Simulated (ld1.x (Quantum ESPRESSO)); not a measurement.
# Pseudopotential generation for Ca: ultrasoft, PBE

Aim: build the potential from the settings below, then test how well it stands in for the atom: other configurations, scattering, ghost states and the plane-wave cutoff that it needs.

Method: ld1.x (Quantum ESPRESSO) 7.5, PBE, scalar-relativistic.

### 1 The design

Typed settings, in words:

```json
{"element": "calcium (Ca, Z = 20)", "type": "ultrasoft", "frozen core": "[Ne]", "valence charge": "10", "reference configuration": "3s2 3p6 3d0 4s1.5 4p0.5", "partial waves": "3s (bound): rcut 1.75, rcutus 2.40 bohr; 4s (bound): rcut 1.75, rcutus 2.40 bohr; 3p (bound): rcut 1.90, rcutus 2.30 bohr; 4p (bound): rcut 1.90, rcutus 2.30 bohr; 3d (bound, empty): rcut 2.30, rcutus 2.85 bohr; 3d channel at 0.15 Ry: rcut 2.30, rcutus 2.85 bohr", "local potential": "all-electron potential smoothed inside 1.75 bohr (lloc = -1)", "core correction": "a·sin(br)/r model core, default radius (core density twice the valence density)", "augmentation charge": "PSQ, inside the norm-conserving radii"}
```

The nodes and maxima of the atom's own shells, from an earlier all-electron run, set the scale for the radii.

All-electron outer shells of the reference configuration (PBE, scalar-relativistic, ld1.x):

```tsv
shell	level (eV)	outermost node (bohr)	outermost maximum (bohr)
2s	-415.08	0.10	0.30
2p	-335.45	–	0.25
3s	-47.79	0.45	0.99
3p	-28.70	0.42	1.04
4s	-4.11	1.43	3.38
3d	-2.50	–	1.27
4p	-1.69	1.62	4.34
```

### 2 Generation

Contents of Ca.in:

```
 &input
   title='Ca', zed=20., rel=1, dft='PBE', iswitch=3,
   config='[Ar] 3d0 4s1.5 4p0.5',
   nld=3, rlderiv=3.10, eminld=-6.0, emaxld=5.0, deld=0.02
 /
 &inputp
   pseudotype=3, tm=.true., lloc=-1, rcloc=1.75,
   nlcc=.true.,
   which_augfun='PSQ', rmatch_augfun_nc=.true.,
   file_pseudopw='Ca.UPF', file_wfcaegen='ae.wfc', file_wfcncgen='nc.wfc', file_beta='beta', file_chi='chi', file_wfcusgen='us.wfc'
 /
6
3S  1  0   2.00   0.00  1.75  2.40  0.0
4S  2  0   1.50   0.00  1.75  2.40  0.0
3P  2  1   6.00   0.00  1.90  2.30  0.0
4P  3  1   0.50   0.00  1.90  2.30  0.0
3D  3  2   0.00   0.00  2.30  2.85  0.0
3D  3  2   0.00   0.15  2.30  2.85  0.0
 &test
   configts(1)='3s2 3p6 3d0 4s1.5 4p0.5'
 /
```

Started as:

```bash
$ ld1.x < Ca.in > Ca.out
```

The output, Ca.out (without the banner and most projector matrices):

```text
     Program LD1 v.7.5
     --------------------------- All-electron run ----------------------------

     Ca
     scalar relativistic calculation

     atomic number is 20.00
     dft =PBE   lsd =0 sic =0 latt =0  beta=0.20 tr2=1.0E-14
     Exchange-correlation= PBE
                           (   1   4   3   4   0   0   0)
     mesh =1169 r(mesh) =  99.90979 a.u. xmin = -7.00 dx = 0.01250
     1 Ry =  13.60569312 eV, c = 137.03599908

     n l     nl                  e(Ry)          e(Ha)          e(eV)
     1 0     1S 1( 2.00)      -290.3287      -145.1644     -3950.1233
     2 0     2S 1( 2.00)       -30.5081       -15.2540      -415.0834
     2 1     2P 1( 6.00)       -24.6552       -12.3276      -335.4505
     3 0     3S 1( 2.00)        -3.5124        -1.7562       -47.7887
     3 1     3P 1( 6.00)        -2.1091        -1.0546       -28.6960
     3 2     3D 1( 0.00)        -0.1838        -0.0919        -2.5009
     4 0     4S 1( 1.50)        -0.3020        -0.1510        -4.1087
     4 1     4P 1( 0.50)        -0.1239        -0.0620        -1.6861

     final scf error:  7.1E-15 reached in  24 iterations

     Etot =   -1360.564375 Ry,    -680.282187 Ha,  -18511.421359 eV

     Ekin =    1369.811089 Ry,     684.905544 Ha,   18637.229309 eV
     Encl =   -3230.368299 Ry,   -1615.184149 Ha,  -43951.399744 eV
     Eh   =     571.915416 Ry,     285.957708 Ha,    7781.305641 eV
     Exc  =     -71.922581 Ry,     -35.961290 Ha,    -978.556565 eV

     normalization and overlap integrals

     s(1S/1S) =  1.000000  <r> =   0.0768  <r2> =    0.0079  r(max) =   0.0500
     s(2S/2S) =  1.000000  <r> =   0.3643  <r2> =    0.1572  r(max) =   0.2987
     s(2P/2P) =  1.000000  <r> =   0.3278  <r2> =    0.1330  r(max) =   0.2477
     s(3S/3S) =  1.000000  <r> =   1.1556  <r2> =    1.5413  r(max) =   0.9918
     s(3P/3P) =  1.000000  <r> =   1.2696  <r2> =    1.9022  r(max) =   1.0427
     s(3D/3D) =  1.000000  <r> =   2.2682  <r2> =    7.1732  r(max) =   1.2735
     s(4S/4S) =  1.000000  <r> =   3.9767  <r2> =   18.1328  r(max) =   3.3763
     s(4P/4P) =  1.000000  <r> =   5.2998  <r2> =   32.6482  r(max) =   4.3352

     ------------------------ End of All-electron run ------------------------

     --------------------- Generating US pseudopotential ---------------------

      Generating local potential from pseudized AE potential:
      Matching radius rcloc =   1.7500

      Local pseudo, rcloc= 1.741 Estimated cut-off energy=     8.12 Ry

      Computing core charge for nlcc:

       r > 0.61 : true rho core
       r < 0.61 : rho core = a sin(br)/r    a=  14.85  b=   4.40

      Integrated core pseudo-charge :   2.67
      Wfc-us  3S rcutus= 2.409  Estimated cut-off energy=     9.83 Ry
      Wfc-us  4S rcutus= 2.409  Estimated cut-off energy=    20.31 Ry
      Wfc-us  3P rcutus= 2.292  Estimated cut-off energy=    16.26 Ry
      Wfc-us  4P rcutus= 2.292  Estimated cut-off energy=    30.82 Ry
      Wfc-us  3D rcutus= 2.870  Estimated cut-off energy=    13.94 Ry
      Wfc-us  3D rcutus= 2.870  Estimated cut-off energy=    19.99 Ry

     Q pseudized with Bessel functions
     Expected ecutrho=      90.0375 due to l1=  1   l2=  2

     ------------------- End of pseudopotential generation -------------------

     [... the all-electron block is printed once more ...]


     Computing logarithmic derivative in   3.11285
     Computing logarithmic derivative in   3.11285
     Computing the partial wave expansion
     R is outside the sphere for l=    0 j= 0.00
     R is outside the sphere for l=    0 j= 0.00
     R is outside the sphere for l=    1 j= 0.00
     R is outside the sphere for l=    1 j= 0.00
     R is outside the sphere for l=    2 j= 0.00
     R is outside the sphere for l=    2 j= 0.00

     ---------------------- Testing the pseudopotential ----------------------

     Ca
     scalar relativistic calculation

     atomic number is 20.00   valence charge is 10.00
     dft =PBE   lsd =0 sic =0 latt =0  beta=0.20 tr2=1.0E-14
     mesh =1169 r(mesh) =  99.90979 xmin = -7.00 dx = 0.01250

     n l     nl             e AE (Ry)        e PS (Ry)    De AE-PS (Ry)
     1 0     3S   1( 2.00)       -3.51240       -3.51235       -0.00005
     2 1     3P   1( 6.00)       -2.10911       -2.10907       -0.00004
     3 2     3D   1( 0.00)       -0.18381       -0.18379       -0.00002
     2 0     4S   1( 1.50)       -0.30198       -0.30197       -0.00001
     3 1     4P   1( 0.50)       -0.12393       -0.12392       -0.00000

     eps = 3.7E-15  iter =  5

     Etot =   -1360.564375 Ry,    -680.282187 Ha,  -18511.421359 eV
     Etotps =   -80.286700 Ry,     -40.143350 Ha,   -1092.356201 eV

     Ekin =      15.294300 Ry,       7.647150 Ha,     208.089556 eV
     Encl =    -146.336690 Ry,     -73.168345 Ha,   -1991.012090 eV
     Ehrt =      56.936223 Ry,      28.468112 Ha,     774.656782 eV
     Ecxc =     -16.926875 Ry,      -8.463437 Ha,    -230.301865 eV
     (Ecc =      -5.671688 Ry,      -2.835844 Ha,     -77.167250 eV)
     Epseu=      10.746341 Ry,       5.373170 Ha,     146.211416 eV

     ---------------------- End of pseudopotential test ----------------------
```

Run time: 1.7 s. Hardware: 1 thread of Neoverse-V1, shared host. (Generation and the later configuration tests together.)

All-electron and pseudo partial waves u(r) = r·R(r), from the program's wave files:

```csv
r (bohr),3d AE,3d PS,3s AE,3s PS
0.143,0.0390,0.0008,-0.2567,0.1743
0.285,0.1561,0.0061,-0.5049,0.3381
0.428,0.2935,0.0200,-0.0844,0.4851
0.570,0.4138,0.0449,0.4238,0.6063
0.713,0.5082,0.0823,0.7924,0.6979
0.855,0.5745,0.1309,0.9840,0.7561
0.998,0.6156,0.1891,1.0356,0.7809
1.140,0.6358,0.2522,0.9949,0.7742
1.283,0.6406,0.3167,0.9026,0.7398
1.425,0.6346,0.3769,0.7892,0.6838
1.568,0.6212,0.4293,0.6712,0.6119
1.710,0.6031,0.4699,0.5605,0.5323
1.853,0.5820,0.4975,0.4608,0.4502
1.995,0.5595,0.5111,0.3752,0.3725
2.138,0.5362,0.5123,0.3025,0.3022
2.280,0.5131,0.5034,0.2425,0.2426
2.423,0.4902,0.4874,0.1931,0.1931
2.565,0.4682,0.4678,0.1532,0.1532
2.708,0.4470,0.4470,0.1210,0.1210
2.850,0.4271,0.4271,0.0955,0.0955
2.992,0.4082,0.4082,0.0752,0.0752
3.135,0.3900,0.3900,0.0590,0.0590
3.278,0.3726,0.3726,0.0463,0.0463
3.420,0.3560,0.3560,0.0362,0.0362
3.563,0.3398,0.3398,0.0283,0.0283
3.705,0.3243,0.3243,0.0221,0.0221
```

(Part 1 of 2 ends here.)
